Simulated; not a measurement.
# Zr4S8F: the cost of one run

Program: an electronic-structure code. Level of theory: DFT PBE+D3(BJ), scalar-relativistic, plane waves, PAW. These are calculated values, not measurements.

4 further runs of the same task are left out: 4 set aside as unsound or not needed.

## (1) The starting structure

Symmetry: P-3m1, No. 164, trigonal system. Conventional cell: a = 3.649 Å, b = 3.649 Å, c = 32.000 Å, α = 90.00°, β = 90.00°, γ = 120.00°. Zr (site symmetry -3m) has 6 S at 2.56 Å as nearest neighbours. Around S (site symmetry 3m) lie 3 Zr at 2.56 Å.

Structure file:

```xyz
3
Lattice="3.6492 0.0000 0.0000 -1.8246 3.1603 0.0000 0.0000 0.0000 32.0000" Properties=species:S:1:pos:R:3 pbc="T T T"
Zr    0.0000    0.0000   16.0000
S     0.0000    2.1069   17.4587
S     1.8246    1.0534   14.5413
```

This sheet was relaxed beforehand with the same method; its gap on the mesh is 1.13 eV.

## (4) Setting up the map

Atoms count from 1 in the order of the input.

F is moved over the surface cell; relaxed at each place: the height of the adsorbate's atoms; substrate rigid; the origin of the map has the adsorbate above S5.

First coordinate, position of F13 along the first surface vector, from above S5: 6 values from 0.000 to 0.833, periodic. Second coordinate, position of F13 along the second surface vector, from above S5: 6 values from 0.000 to 0.833, periodic.

Relaxed at each point: the height of the adsorbate's atoms; substrate rigid. Points are written as (first, second).

The two vectors of the plane (Å): (3.649, 0.000, 0.000); (-1.825, 3.160, 0.000).

(The set-up runs are not shown.)

## (5) The run at (0/6, 0/6) of the map's two axes

File input.yaml:

```yaml
crystal:
  lattice:
    - [7.2984877932, 0.0, 0.0]
    - [-3.6492438966, 6.3206758381, 0.0]
    - [0.0, 0.0, 18.4173087312]
  atoms:
    - { symbol: Zr, position: [0.0, 0.0, 0.2963871891] }
    - { symbol: Zr, position: [0.0, 0.5, 0.2963871891] }
    - { symbol: Zr, position: [0.5, 0.0, 0.2963871891] }
    - { symbol: Zr, position: [0.5, 0.5, 0.2963871891] }
    - { symbol: S, position: [0.1666666667, 0.3333333333, 0.3755873799] }
    - { symbol: S, position: [0.1666666667, 0.8333333333, 0.3755873799] }
    - { symbol: S, position: [0.6666666667, 0.3333333333, 0.3755873799] }
    - { symbol: S, position: [0.6666666667, 0.8333333333, 0.3755873799] }
    - { symbol: S, position: [0.3333333333, 0.1666666667, 0.2171869983] }
    - { symbol: S, position: [0.3333333333, 0.6666666667, 0.2171869983] }
    - { symbol: S, position: [0.8333333333, 0.1666666667, 0.2171869983] }
    - { symbol: S, position: [0.8333333333, 0.6666666667, 0.2171869983] }
    - { symbol: F, position: [0.1666666667, 0.3333333333, 0.4635481142], spin: 1.0 }
basis:
  ecutwfc: 420
kpoints:
  mp_grid: { grid: [6, 6, 1] }
hamiltonian:
  xc: pbe
  pseudopotentials: { kind: paw, paw: { folder: soft_1 } }
  dispersion: d3bj
scf:
  occupations: { method: gaussian, width: 0.05 }
output:
  forces: true
  eigenvalues: true
  populations: true
magnetization:
  spin_polarized: true
relax:
  adjacent_minimum: "off"
  f_tol: 0.025
  max_steps: 16
  constraints:
    - { sites: [0, 1, 2, 3, 4, 5, 6, 7, 8, 9, 10, 11] }
    - { sites: [12], fix: xy }
efield:
  axis: 3
  dipole_correction: true
  ramp_width: 0.04
```

The run is started by

```bash
> dft run input.yaml --threads 4 --pin off --max-ram 12288MiB --backend cpu --events-out ev --progress --plain --runs-dir out
```

What time and memory should one allow on 4 threads of Intel Xeon Platinum 8375C at 2.90GHz (Ice Lake), shared host?

About 70 s, with a peak of 1.9 GiB.
